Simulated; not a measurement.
# YP: from a guess to a relaxed structure, part 2 of 3

The task: take a trial cell of YP to zero force and stress.

DFT PBE, scalar-relativistic, plane waves, PAW. Earlier steps stand in the parts before.

## (3) Rough relaxation on the coarse mesh

input.yaml: that of step 2 with these lines changed.

```diff
@@ -22 +22,6 @@
   eigenvalues: true
+relax:
+  adjacent_minimum: "off"
+  f_tol: 0.04
+  max_steps: 70
+  cell: { stress_2d_tol: 0.16 }
```

On the command line:

```
dft run input.yaml --threads 1 --pin off --max-ram 2048MiB --backend cpu --events-out ev --progress --plain --runs-dir out
```

What it wrote:

```text
Warning: crystal.periodic: the lattice vector that does not repeat stood 0.000° off the slab's normal, 15.000 Å along it as the deck builds it. The run solves the slab on a vector along the normal, 23.810 Å long, with every atom where it was (on the deck's vector they left 15.00 Å outside them, and the widest stretch free of ions among them is 0.00 Å). A fractional position that the run reports is one of the run's cell, which starts as this one, and not of the deck's: it goes into a deck with that cell's vectors. The slab on that cell runs as it stands in a deck that lists each atom with its symbol and moment, types crystal.periodic and leaves out crystal.checkpoint, crystal.saddle_side, crystal.structure_sha256, crystal.space_group, crystal.setting, crystal.reduce_to_primitive, crystal.supercell, crystal.defects and each atom's wyckoff. Where those keys changed the vectors of the plane, lay the indices of each lattice_plane and lattice_line anew on these rows. Along the normal they count this vector already. An outside_sphere can name other atoms there (type this run's as sites). In the order of the run's atom list the slab is: crystal.lattice: [[4.633646, 0.0, 0.0], [0.0, 4.633646, 0.0], [0.0, 0.0, 23.8097584]]; position: [0.5, 0.5, 0.31509935858903965]; position: [0.0, 0.0, 0.3148944342081186];
Warning: RAYON_NUM_THREADS=1 ignored (pool sized by the plan → 1); use --threads N
crystal.periodic: the lattice vector that does not repeat stood 0.000° off the slab's normal, 15.000 Å along it as the deck builds it. The run solves the slab on a vector along the normal, 23.810 Å long, with every atom where it was (on the deck's vector they left 15.00 Å outside them, and the widest stretch free of ions among them is 0.00 Å). A fractional position that the run reports is one of the run's cell, which starts as this one, and not of the deck's: it goes into a deck with that cell's vectors. The slab on that cell runs as it stands in a deck that lists each atom with its symbol and moment, types crystal.periodic and leaves out crystal.checkpoint, crystal.saddle_side, crystal.structure_sha256, crystal.space_group, crystal.setting, crystal.reduce_to_primitive, crystal.supercell, crystal.defects and each atom's wyckoff. Where those keys changed the vectors of the plane, lay the indices of each lattice_plane and lattice_line anew on these rows. Along the normal they count this vector already. An outside_sphere can name other atoms there (type this run's as sites). In the order of the run's atom list the slab is: crystal.lattice: [[4.633646, 0.0, 0.0], [0.0, 4.633646, 0.0], [0.0, 0.0, 23.8097584]]; position: [0.5, 0.5, 0.31509935858903965]; position: [0.0, 0.0, 0.3148944342081186];
Engine: dft, x86_64-unknown-linux-gnu
Pseudopotentials: kind: paw
Pseudopotential: Y, paw, valence charge 11, recommended cutoff 420 eV (normal), Y.paw
Pseudopotential: P, paw, valence charge 5, recommended cutoff 420 eV (normal), P.paw
Functional definition: PBE
  parameter kappa = 0.804
  parameter beta = 0.06672455060314922
  exchange = pbe_x(kappa = kappa, mu = beta*pi^2/3)
  correlation = pbe_c(beta = beta)
Crystal: 2 atoms, lattice volume = 511.212 Å³
Basis set: ecut = 420 eV, 10015 PW (Γ), exchange–correlation on 64×64×320 points (8 copies of the dense FFT grid, shifted against one another)
Bands: 12, of which v1, the nominal top of the filled ones, is band 8 counted from 1 (7 counted from 0)
Symmetry: 8 space group operations
Space group: P4mm (ITA 99), of the structure as read, at distance tolerance 8.0e-5 Å
k-points: 6 of 16
Non-local potential: Y, projectors of the file, l = 0: 3, l = 1: 2, l = 2: 2, l = 3: 1
Non-local potential: P, projectors of the file, l = 0: 2, l = 1: 2, l = 2: 2
PAW form: soft (Blöchl's): semilocal exchange-correlation on the pseudo side does not see the compensation charge
PAW one-centre angular grid: Y, 590 points (default); XC on 64 Gauss nodes
PAW one-centre angular grid: P, 110 points (default); XC on 64 Gauss nodes
Initial density: superposition of atomic densities (neutral atoms: chi_scale 0, normalization atom), corrected by the library's trained network
Initial wavefunctions: pseudopotential atomic-orbital guess
Functional: x = pbe(κ = 0.804, μ = 0.2195149727645171), c = pbe(β = 0.06672455060314922)
SCF iter   1: F=—  HF=-4603.548401 eV  |F-HF|=—  |Δ(HF+E_count)|=         —  Δρ=9.77e-4  dr2=1.48e-2  ethr=1.77e-3  ⟨swp⟩=8.7  Hψ=571  notcnv=0
preconditioner: auto → Resta (q_TF=auto, 1.532 Å⁻¹)  ε∞=2.1  [insulator: Δε(μ)=0.283 eV  Ē_g=4.358 eV  σ=0.100 eV  W_gap=0.95  n_scr=30 (ndim 8)  ℏωp=4.6 eV  f_vac=0.762  D(μ)=0.19/eV (n_scr^D=0)  ε∞_Penn≈2.1  vacuum switching on, ρ_ref=1.4e-3 e/Å³]
SCF iter   2: F=—  HF=-4603.548232 eV  |F-HF|=—  |Δ(HF+E_count)|=   1.69e-4  Δρ=6.43e-4  dr2=4.93e-3  ethr=9.28e-5  ⟨swp⟩=2.0  Hψ=135  notcnv=0
preconditioner: auto → LDOS  [insulator: Δε(μ)=0.221 eV  Ē_g=4.289 eV  σ=0.100 eV  W_gap=0.88  n_scr=30 (ndim 8)  ℏωp=4.6 eV  f_vac=0.760  D(μ)=0.44/eV (n_scr^D=2)  ε∞_Penn≈2.2  β→1.0]
SCF iter   3: F=—  HF=-4603.548223 eV  |F-HF|=—  |Δ(HF+E_count)|=   9.21e-6  Δρ=2.84e-4  dr2=1.25e-3  ethr=3.08e-5  ⟨swp⟩=3.0  Hψ=131  notcnv=0
SCF iter   4: F=—  HF=-4603.548337 eV  |F-HF|=—  |Δ(HF+E_count)|=   1.14e-4  Δρ=4.88e-5  dr2=2.68e-5  ethr=7.78e-6  ⟨swp⟩=2.2  Hψ=95  notcnv=0
SCF iter   5: F=—  HF=-4603.548388 eV  |F-HF|=—  |Δ(HF+E_count)|=   5.19e-5  Δρ=8.51e-6  dr2=4.98e-7  ethr=1.68e-7  ⟨swp⟩=3.0  Hψ=141  notcnv=0
SCF iter   6: F=-4603.548390 eV  HF=-4603.548390 eV  |F-HF|=3.01e-9  |Δ(HF+E_count)|=   1.17e-6  Δρ=1.32e-6  dr2=2.93e-8  ethr=6.25e-10  ⟨swp⟩=11.0  Hψ=469  notcnv=0
SCF 1 converged in 6 iterations: F = -4603.548390 eV  dr2 = 2.93e-8
relax step   1: F+E_penalty+E_count = -4603.54838956 eV  Δ(F+E_penalty+E_count) = +0.000e0 eV  max|allowed force component| = 1.017e-2 eV/Å  Δτ_max = 0.0000 Å  P = -7.725 N/m  Ω = 511.212 Å³  fix = [c, alpha, beta]  reactions: c +0.000 N/m  (6 SCF iters, dr2 threshold 1.00e-7 eV, accepted)
Crystal: 2 atoms, lattice volume = 462.583 Å³
Basis set: ecut = 420 eV, 9143 PW (Γ), exchange–correlation on 64×64×320 points (8 copies of the dense FFT grid, shifted against one another)
Initial density: handed on by an earlier stage of this run
Initial wavefunctions: those handed on with the density
iter 1 solved again at ethr=3.31e-4 eV; its pass at ethr=3.10e-3 eV (dr2=5.29e-2 eV) is discarded
SCF iter   1: F=—  HF=-4604.536652 eV  |F-HF|=—  |Δ(HF+E_count)|=         —  Δρ=1.81e-3  dr2=5.41e-2  ethr=3.31e-4  ⟨swp⟩=2.0  Hψ=689  notcnv=0
preconditioner: auto → LDOS  [insulator: Δε(μ)=0.264 eV  Ē_g=4.895 eV  σ=0.100 eV  W_gap=0.94  n_scr=30 (ndim 8)  ℏωp=4.9 eV  f_vac=0.759  D(μ)=0.25/eV (n_scr^D=2)  ε∞_Penn≈2.0  β→1.0]
SCF iter   2: F=—  HF=-4604.546312 eV  |F-HF|=—  |Δ(HF+E_count)|=   9.66e-3  Δρ=3.06e-3  dr2=1.28e-1  ethr=3.31e-4  ⟨swp⟩=2.7  Hψ=125  notcnv=0  recentre
SCF iter   3: F=—  HF=-4604.521347 eV  |F-HF|=—  |Δ(HF+E_count)|=   2.50e-2  Δρ=4.17e-4  dr2=3.03e-3  ethr=3.31e-4  ⟨swp⟩=2.2  Hψ=156  notcnv=0
SCF iter   4: F=—  HF=-4604.520610 eV  |F-HF|=—  |Δ(HF+E_count)|=   7.37e-4  Δρ=5.22e-5  dr2=1.95e-5  ethr=1.89e-5  ⟨swp⟩=3.0  Hψ=116  notcnv=0
SCF iter   5: F=—  HF=-4604.520671 eV  |F-HF|=—  |Δ(HF+E_count)|=   6.07e-5  Δρ=2.81e-5  dr2=2.74e-5  ethr=1.22e-7  ⟨swp⟩=2.8  Hψ=131  notcnv=0
SCF iter   6: F=—  HF=-4604.520667 eV  |F-HF|=—  |Δ(HF+E_count)|=   3.69e-6  Δρ=1.30e-5  dr2=3.91e-6  ethr=1.22e-7  ⟨swp⟩=2.5  Hψ=107  notcnv=0
SCF iter   7: F=-4604.520666 eV  HF=-4604.520666 eV  |F-HF|=8.89e-9  |Δ(HF+E_count)|=   7.29e-7  Δρ=3.99e-6  dr2=9.42e-8  ethr=1.25e-9  ⟨swp⟩=6.8  Hψ=461  notcnv=0
the search or the solves at the SCF's close seem to have found levels that the self-consistency loop had missed (the run counts 1). By its estimate they hold under 1e-12 electrons; where the run keeps them, the occupations were computed again with them
SCF 2 converged in 7 iterations: F = -4604.520666 eV  dr2 = 9.42e-8
relax step   2: F+E_penalty+E_count = -4604.52066613 eV  Δ(F+E_penalty+E_count) = -9.723e-1 eV  max|allowed force component| = 9.878e-4 eV/Å  Δτ_max = 0.0026 Å  P = -7.379 N/m  Ω = 462.583 Å³  energy of the carried Pulay correction = +2.317e-4 eV  fix = [c, alpha, beta]  reactions: c -0.000 N/m  (7 SCF iters, dr2 threshold 2.00e-7 eV, accepted)
Crystal: 2 atoms, lattice volume = 416.383 Å³
Basis set: ecut = 420 eV, 8039 PW (Γ), exchange–correlation on 64×64×320 points (8 copies of the dense FFT grid, shifted against one another)
iter 1 solved again at ethr=3.64e-4 eV; its pass at ethr=3.10e-3 eV (dr2=5.83e-2 eV) is discarded
SCF iter   1: F=—  HF=-4605.360961 eV  |F-HF|=—  |Δ(HF+E_count)|=         —  Δρ=2.04e-3  dr2=6.00e-2  ethr=3.64e-4  ⟨swp⟩=1.8  Hψ=747  notcnv=0
preconditioner: auto → LDOS  [insulator: Δε(μ)=0.175 eV  Ē_g=5.397 eV  σ=0.100 eV  W_gap=0.78  n_scr=24 (ndim 8)  ℏωp=5.1 eV  f_vac=0.762  D(μ)=0.66/eV (n_scr^D=4)  ε∞_Penn≈1.9  β→1.0]
SCF iter   2: F=—  HF=-4605.345308 eV  |F-HF|=—  |Δ(HF+E_count)|=   1.57e-2  Δρ=1.81e-3  dr2=3.07e-2  ethr=3.64e-4  ⟨swp⟩=2.7  Hψ=123  notcnv=0
SCF iter   3: F=—  HF=-4605.339160 eV  |F-HF|=—  |Δ(HF+E_count)|=   6.15e-3  Δρ=3.24e-4  dr2=8.36e-4  ethr=1.92e-4  ⟨swp⟩=2.2  Hψ=141  notcnv=0
SCF iter   4: F=—  HF=-4605.339051 eV  |F-HF|=—  |Δ(HF+E_count)|=   1.10e-4  Δρ=5.70e-5  dr2=1.71e-5  ethr=5.22e-6  ⟨swp⟩=3.2  Hψ=116  notcnv=0
SCF iter   5: F=—  HF=-4605.339110 eV  |F-HF|=—  |Δ(HF+E_count)|=   5.90e-5  Δρ=1.71e-5  dr2=1.56e-6  ethr=1.07e-7  ⟨swp⟩=3.0  Hψ=125  notcnv=0
SCF iter   6: F=—  HF=-4605.339111 eV  |F-HF|=—  |Δ(HF+E_count)|=   1.27e-6  Δρ=5.47e-6  dr2=6.30e-7  ethr=1.25e-9  ⟨swp⟩=11.0  Hψ=475  notcnv=0
SCF iter   7: F=-4605.339111 eV  HF=-4605.339111 eV  |F-HF|=1.29e-8  |Δ(HF+E_count)|=   1.04e-7  Δρ=1.94e-6  dr2=3.24e-8  ethr=1.25e-9  ⟨swp⟩=4.2  Hψ=302  notcnv=0
SCF 3 converged in 7 iterations: F = -4605.339111 eV  dr2 = 3.24e-8
relax step   3: F+E_penalty+E_count = -4605.33911108 eV  Δ(F+E_penalty+E_count) = -8.184e-1 eV  max|allowed force component| = 7.579e-3 eV/Å  Δτ_max = 0.0019 Å  P = -5.873 N/m  Ω = 416.383 Å³  energy of the carried Pulay correction = +4.745e-4 eV  fix = [c, alpha, beta]  reactions: c -0.000 N/m  (7 SCF iters, dr2 threshold 2.00e-7 eV, accepted)
Crystal: 2 atoms, lattice volume = 371.524 Å³
Basis set: ecut = 420 eV, 7303 PW (Γ), exchange–correlation on 64×64×320 points (8 copies of the dense FFT grid, shifted against one another)
iter 1 solved again at ethr=4.91e-4 eV; its pass at ethr=3.10e-3 eV (dr2=7.86e-2 eV) is discarded
SCF iter   1: F=—  HF=-4605.893308 eV  |F-HF|=—  |Δ(HF+E_count)|=         —  Δρ=2.38e-3  dr2=7.92e-2  ethr=4.91e-4  ⟨swp⟩=2.0  Hψ=746  notcnv=0
preconditioner: auto → LDOS  [insulator: Δε(μ)=0.927 eV  Ē_g=5.934 eV  σ=0.100 eV  W_gap=0.56  n_scr=24 (ndim 8)  ℏωp=5.4 eV  f_vac=0.765  D(μ)=1.83/eV (n_scr^D=6)  ε∞_Penn≈1.8  β→1.0]
SCF iter   2: F=—  HF=-4605.858369 eV  |F-HF|=—  |Δ(HF+E_count)|=   3.49e-2  Δρ=7.14e-4  dr2=1.25e-3  ethr=4.91e-4  ⟨swp⟩=2.3  Hψ=125  notcnv=0
SCF iter   3: F=—  HF=-4605.860880 eV  |F-HF|=—  |Δ(HF+E_count)|=   2.51e-3  Δρ=2.06e-4  dr2=2.65e-4  ethr=7.83e-6  ⟨swp⟩=3.0  Hψ=183  notcnv=0
SCF iter   4: F=—  HF=-4605.860874 eV  |F-HF|=—  |Δ(HF+E_count)|=   5.54e-6  Δρ=6.82e-5  dr2=1.99e-5  ethr=1.66e-6  ⟨swp⟩=2.5  Hψ=125  notcnv=0
SCF iter   5: F=—  HF=-4605.860915 eV  |F-HF|=—  |Δ(HF+E_count)|=   4.07e-5  Δρ=1.18e-5  dr2=1.06e-6  ethr=1.24e-7  ⟨swp⟩=3.5  Hψ=156  notcnv=0
SCF iter   6: F=-4605.860915 eV  HF=-4605.860915 eV  |F-HF|=6.06e-8  |Δ(HF+E_count)|=   1.22e-7  Δρ=3.95e-6  dr2=1.58e-7  ethr=1.25e-9  ⟨swp⟩=10.3  Hψ=469  notcnv=0
SCF 4 converged in 6 iterations: F = -4605.860915 eV  dr2 = 1.58e-7
relax step   4: F+E_penalty+E_count = -4605.86091510 eV  Δ(F+E_penalty+E_count) = -5.218e-1 eV  max|allowed force component| = 6.732e-3 eV/Å  Δτ_max = 0.0001 Å  P = -2.655 N/m  Ω = 371.524 Å³  energy of the carried Pulay correction = +7.346e-4 eV  fix = [c, alpha, beta]  reactions: c -0.000 N/m  (6 SCF iters, dr2 threshold 2.00e-7 eV, accepted)
Crystal: 2 atoms, lattice volume = 339.756 Å³
Basis set: ecut = 420 eV, 6615 PW (Γ), exchange–correlation on 64×64×320 points (8 copies of the dense FFT grid, shifted against one another)
iter 1 solved again at ethr=3.98e-4 eV; its pass at ethr=3.10e-3 eV (dr2=6.37e-2 eV) is discarded
SCF iter   1: F=—  HF=-4605.934903 eV  |F-HF|=—  |Δ(HF+E_count)|=         —  Δρ=2.26e-3  dr2=6.48e-2  ethr=3.98e-4  ⟨swp⟩=1.8  Hψ=674  notcnv=0
preconditioner: auto → LDOS  [metal: Δε(μ)=0.000 eV  Ē_g=6.404 eV  σ=0.100 eV  W_gap=0.00  n_scr=12 (ndim 8)  ℏωp=5.7 eV  f_vac=0.770  D(μ)=1.41/eV (n_scr^D=6)  β→1.0]
SCF iter   2: F=—  HF=-4605.904922 eV  |F-HF|=—  |Δ(HF+E_count)|=   3.00e-2  Δρ=5.91e-4  dr2=2.19e-3  ethr=3.98e-4  ⟨swp⟩=3.0  Hψ=173  notcnv=0
SCF iter   3: F=—  HF=-4605.906669 eV  |F-HF|=—  |Δ(HF+E_count)|=   1.75e-3  Δρ=2.00e-4  dr2=4.17e-4  ethr=1.37e-5  ⟨swp⟩=3.0  Hψ=177  notcnv=0
SCF iter   4: F=—  HF=-4605.906723 eV  |F-HF|=—  |Δ(HF+E_count)|=   5.42e-5  Δρ=1.13e-4  dr2=2.96e-4  ethr=2.61e-6  ⟨swp⟩=3.0  Hψ=125  notcnv=0
SCF iter   5: F=—  HF=-4605.906697 eV  |F-HF|=—  |Δ(HF+E_count)|=   2.62e-5  Δρ=2.97e-5  dr2=7.37e-6  ethr=1.85e-6  ⟨swp⟩=2.8  Hψ=108  notcnv=0
SCF iter   6: F=—  HF=-4605.906730 eV  |F-HF|=—  |Δ(HF+E_count)|=   3.28e-5  Δρ=9.07e-6  dr2=3.42e-7  ethr=4.60e-8  ⟨swp⟩=2.7  Hψ=127  notcnv=0
SCF iter   7: F=-4605.906730 eV  HF=-4605.906730 eV  |F-HF|=1.37e-8  |Δ(HF+E_count)|=   3.41e-7  Δρ=1.56e-6  dr2=4.34e-9  ethr=1.25e-9  ⟨swp⟩=12.5  Hψ=465  notcnv=0
SCF 5 converged in 7 iterations: F = -4605.906730 eV  dr2 = 4.34e-9
relax step   5: F+E_penalty+E_count = -4605.90673043 eV  Δ(F+E_penalty+E_count) = -4.582e-2 eV  max|allowed force component| = 4.123e-3 eV/Å  Δτ_max = 0.0039 Å  P = +2.047 N/m  Ω = 339.756 Å³  energy of the carried Pulay correction = +9.355e-4 eV  fix = [c, alpha, beta]  reactions: c +0.000 N/m  (7 SCF iters, dr2 threshold 2.00e-7 eV, accepted)
Crystal: 2 atoms, lattice volume = 350.648 Å³
Basis set: ecut = 420 eV, 6871 PW (Γ), exchange–correlation on 64×64×320 points (8 copies of the dense FFT grid, shifted against one another)
iter 1 solved again at ethr=6.04e-5 eV; its pass at ethr=3.10e-3 eV (dr2=9.67e-3 eV) is discarded
SCF iter   1: F=—  HF=-4605.940480 eV  |F-HF|=—  |Δ(HF+E_count)|=         —  Δρ=8.66e-4  dr2=9.60e-3  ethr=6.04e-5  ⟨swp⟩=2.2  Hψ=657  notcnv=0
preconditioner: auto → LDOS  [metal: Δε(μ)=0.000 eV  Ē_g=6.117 eV  σ=0.100 eV  W_gap=0.00  n_scr=12 (ndim 8)  ℏωp=5.6 eV  f_vac=0.779  D(μ)=1.41/eV (n_scr^D=6)  β→1.0]
SCF iter   2: F=—  HF=-4605.936285 eV  |F-HF|=—  |Δ(HF+E_count)|=   4.19e-3  Δρ=2.38e-4  dr2=3.64e-4  ethr=6.00e-5  ⟨swp⟩=2.0  Hψ=111  notcnv=0
SCF iter   3: F=—  HF=-4605.936557 eV  |F-HF|=—  |Δ(HF+E_count)|=   2.72e-4  Δρ=6.85e-5  dr2=6.45e-5  ethr=2.27e-6  ⟨swp⟩=3.5  Hψ=147  notcnv=0
SCF iter   4: F=—  HF=-4605.936604 eV  |F-HF|=—  |Δ(HF+E_count)|=   4.65e-5  Δρ=3.86e-5  dr2=3.34e-5  ethr=4.03e-7  ⟨swp⟩=2.3  Hψ=110  notcnv=0
SCF iter   5: F=—  HF=-4605.936603 eV  |F-HF|=—  |Δ(HF+E_count)|=   1.10e-6  Δρ=1.64e-5  dr2=4.25e-6  ethr=2.09e-7  ⟨swp⟩=2.3  Hψ=96  notcnv=0
SCF iter   6: F=—  HF=-4605.936603 eV  |F-HF|=—  |Δ(HF+E_count)|=   3.48e-7  Δρ=5.58e-6  dr2=5.36e-7  ethr=2.66e-8  ⟨swp⟩=2.3  Hψ=107  notcnv=0
iter 7 did not close the SCF: its close was put off until two iterations running show no level that it waits for move by more than its bar (scf_convergence_deferred on its scf_iter line)
SCF iter   7: F=-4605.936603 eV  HF=-4605.936603 eV  |F-HF|=1.72e-8  |Δ(HF+E_count)|=   1.81e-7  Δρ=1.03e-6  dr2=3.03e-9  ethr=1.25e-9  ⟨swp⟩=10.7  Hψ=472  notcnv=0
iter 8 did not close the SCF: its close was put off until two iterations running show no level that it waits for move by more than its bar (scf_convergence_deferred on its scf_iter line)
SCF iter   8: F=-4605.936603 eV  HF=-4605.936603 eV  |F-HF|=1.34e-9  |Δ(HF+E_count)|=   1.66e-8  Δρ=3.53e-7  dr2=6.14e-10  ethr=1.90e-11  ⟨swp⟩=2.0  Hψ=235  notcnv=0
SCF iter   9: F=-4605.936603 eV  HF=-4605.936603 eV  |F-HF|=9.64e-11  |Δ(HF+E_count)|=   1.55e-9  Δρ=4.83e-8  dr2=2.58e-11  ethr=3.83e-12  ⟨swp⟩=1.8  Hψ=256  notcnv=0
SCF 6 converged in 9 iterations: F = -4605.936603 eV  dr2 = 2.58e-11
relax step   6: F+E_penalty+E_count = -4605.93660342 eV  Δ(F+E_penalty+E_count) = -2.987e-2 eV  max|allowed force component| = 7.782e-4 eV/Å  Δτ_max = 0.0018 Å  P = +0.110 N/m  Ω = 350.648 Å³  energy of the carried Pulay correction = +8.649e-4 eV  fix = [c, alpha, beta]  reactions: c +0.000 N/m  (9 SCF iters, dr2 threshold 2.00e-7 eV, accepted)
Basis set: ecut = 420 eV, 6871 PW (Γ), exchange–correlation on 54×54×320 points (8 copies of the dense FFT grid, shifted against one another)
Initial wavefunctions: pseudopotential atomic-orbital guess (no wavefunctions were taken with the density)
iter 1 solved again at ethr=6.81e-8 eV; its pass at ethr=3.10e-3 eV (dr2=1.09e-5 eV) is discarded
SCF iter   1: F=—  HF=-4605.936254 eV  |F-HF|=—  |Δ(HF+E_count)|=         —  Δρ=3.22e-5  dr2=2.97e-7  ethr=6.81e-8  ⟨swp⟩=6.0  Hψ=950  notcnv=0
preconditioner: auto → LDOS  [metal: Δε(μ)=0.000 eV  Ē_g=6.164 eV  σ=0.100 eV  W_gap=0.00  n_scr=12 (ndim 8)  ℏωp=5.6 eV  f_vac=0.776  D(μ)=1.41/eV (n_scr^D=6)  β→1.0]
SCF iter   2: F=—  HF=-4605.936144 eV  |F-HF|=—  |Δ(HF+E_count)|=   1.11e-4  Δρ=1.70e-6  dr2=1.27e-8  ethr=1.86e-9  ⟨swp⟩=3.5  Hψ=150  notcnv=0
SCF iter   3: F=—  HF=-4605.936144 eV  |F-HF|=—  |Δ(HF+E_count)|=   4.45e-9  Δρ=7.24e-7  dr2=2.76e-9  ethr=7.96e-11  ⟨swp⟩=2.8  Hψ=132  notcnv=0
SCF iter   4: F=—  HF=-4605.936144 eV  |F-HF|=—  |Δ(HF+E_count)|=   7.46e-9  Δρ=2.59e-7  dr2=3.11e-10  ethr=1.73e-11  ⟨swp⟩=2.7  Hψ=110  notcnv=0
SCF iter   5: F=-4605.936144 eV  HF=-4605.936144 eV  |F-HF|=3.62e-10  |Δ(HF+E_count)|=   1.53e-9  Δρ=6.23e-8  dr2=4.56e-11  ethr=1.28e-12  ⟨swp⟩=11.2  Hψ=432  notcnv=0
SCF 7 converged in 5 iterations: F = -4605.936144 eV  dr2 = 4.56e-11
relax step   7: F+E_penalty+E_count = -4605.93614368 eV  Δ(F+E_penalty+E_count) = +4.597e-4 eV  max|allowed force component| = 7.779e-4 eV/Å  Δτ_max = 0.0000 Å  P = +0.109 N/m  Ω = 350.648 Å³  fix = [c, alpha, beta]  reactions: c +0.000 N/m  stress off target by 1.09e-1 N/m on what of the cell is left free  SCF on the basis re-selected at this cell (its energy is not comparable with the rows above)  (5 SCF iters)
basis re-selected at this cell: Δ(F+E_penalty+E_count) = +4.597e-4 eV, ΔP = -0.001 N/m vs the last step (what re-selecting the basis moved, of the pressure what is left beyond the Pulay correction that the steps carried, after the strain that the cell walked since its last selection, with what the two solves' SCF thresholds leave and, on support functions, any second-order correction that the steps lacked; it is no measure of the basis error at this ecutwfc). The dense FFT grid was sized anew with the basis: this SCF ran on 27×27×160 points, the steps before it on 32×32×160, so part of this shift can come from that change (see relax.cell in the input reference). This SCF's stress stands 1.09e-1 N/m from its target on what of the cell is left free (relax.cell.stress_2d_tol is 1.60e-1 N/m) and its largest allowed force component is 7.78e-4 eV/Å (relax.f_tol is 4.00e-2 eV/Å): within both
SCF converged after 5 iterations
Free energy (F): -4605.936144 eV
Harris-Foulkes:  -4605.936144 eV  (|F-HF|=3.62e-10)
Internal energy: -4605.929091 eV  (E = F + TS)
E sigma→0 (E₀):  -4605.932617 eV
Entropy (-TS):   -0.007052 eV (-3.526 meV/atom)
Fermi energy:    -3.209688 eV
--- Per-component energies (eV) ---
  E_band       = -306.157476
  E_kinetic    = 375.144599
  E_local      = -8983.821212  (includes V_loc(G=0)·N_el)
  E_nonlocal   = 83.702883
  E_hartree    = 4269.769976
  E_xc         = -235.053098
  E_vxc        = -260.008688  (∫ρ·V_xc dr)
  E_paw        = -3394.722018  (= ΣΔE_a)
  E_vpaw       = -60.714967  (= ΣTr[D̂ρ^β])
  E_aug_tail   = 0.000006  (compensation charges beyond the density's cutoff)
  E_ewald      = 3279.049772
  E_smearing   = -0.007052  (= −TS)
  E_closure    = 0.000000  (closes the sum)
  Σ components = -4605.936144   (vs F -4605.936144, Δ=0.00e0)
--- Forces (eV/Å), atoms counted from 1 ---
  atom   1  Y     -0.00000000     0.00000000     0.00078182
  atom   2  P      0.00000000    -0.00000000    -0.00077389
  max |Σ_I F_I| component: 7.92e-6 eV/Å
--- 2D stress c σ (N/m, compression-positive) ---
        0.108668      -0.000000       0.000000
       -0.000000       0.108668      -0.000000
        0.000000      -0.000000       0.000000
  P = ½ c Tr σ = 0.1087 N/m
--- Band table (eV; the first three rows and the last of 6) ---
  k-point 0: bands = ["-46.1766", "-26.4853", "-25.9835", "-25.9835", "-13.2005", "-5.1447", "-3.5527", "-3.2097", "-3.2097", "-2.7334", "-0.9695", "-0.6367"]
  k-point 1: bands = ["-46.1714", "-26.4771", "-26.0934", "-25.9706", "-12.6566", "-5.7408", "-5.2121", "-4.6811", "-2.2957", "-1.6042", "-0.7644", "-0.4154"]
  k-point 2: bands = ["-46.1663", "-26.4689", "-26.2001", "-25.9576", "-11.9542", "-7.2299", "-5.4498", "-5.3031", "-1.6198", "-0.3490", "-0.1590", "0.8732"]
  k-point 5: bands = ["-46.1565", "-26.4539", "-26.1451", "-26.1451", "-12.5080", "-5.0430", "-5.0430", "-3.6980", "-2.4569", "-2.4569", "-0.9782", "0.8848"]
--- Relaxed structure (6 steps of the walk, 6 accepted, 1 SCFs on fresh bases) ---
  F+E_penalty+E_count = -4605.93614368 eV   max|allowed force component| = 7.779e-4 eV/Å   (the final SCF, on the basis selected at the relaxed cell)
  cell:  # Å, volume = 350.6482 Å³
    - [3.8375877381173686, 1.785732581632597e-33, -5.585437204616437e-132]
    - [1.785732581632597e-33, 3.8375877381173686, 0.0]
    - [-2.870048993822332e-131, 0.0, 23.8097584]
  atoms:
    - { symbol: Y, position: [0.5, 0.5, 0.3149850229251165] }
    - { symbol: P, position: [-9.09213123606568e-36, 5.147557589468029e-85, 0.31500876987204174] }
```

It took 19 s on 1 thread of Intel Xeon 6975P-C (Granite Rapids), shared host; peak memory 0.55 GiB.

Relaxation path:

| step | energy from step 1 (eV/cell) | largest force component (eV/Å) | area (Å²) |
| --- | --- | --- | --- |
| 1 | 0.0000 | 0.0102 | 21.471 |
| 2 | -0.9723 | 0.0010 | 19.428 |
| 3 | -1.7907 | 0.0076 | 17.488 |
| 4 | -2.3125 | 0.0067 | 15.604 |
| 5 | -2.3583 | 0.0041 | 14.270 |
| 6 | -2.3882 | 0.0008 | 14.727 |
| 7 | -2.3878 | 0.0008 | 14.727 |

Step 1 is the start. The plane-wave basis is chosen anew at step 7, where the geometry repeats and the energy can jump. The program itself set the box along c to 23.8 Å, to cut off the images.

```
                                                 before            after
                                 a (Å)            4.634            3.838
                                 b (Å)            4.634            3.838
                                 γ (°)             90.0             90.0
                        area (Å²/atom)            10.74             7.36
thickness between outermost nuclei (Å)             0.00             0.00
                 shortest distance (Å)            3.276            2.714
                           layer group  p4/mmm (No. 61)  p4/mmm (No. 61)
```

[end of part 2 of 3]
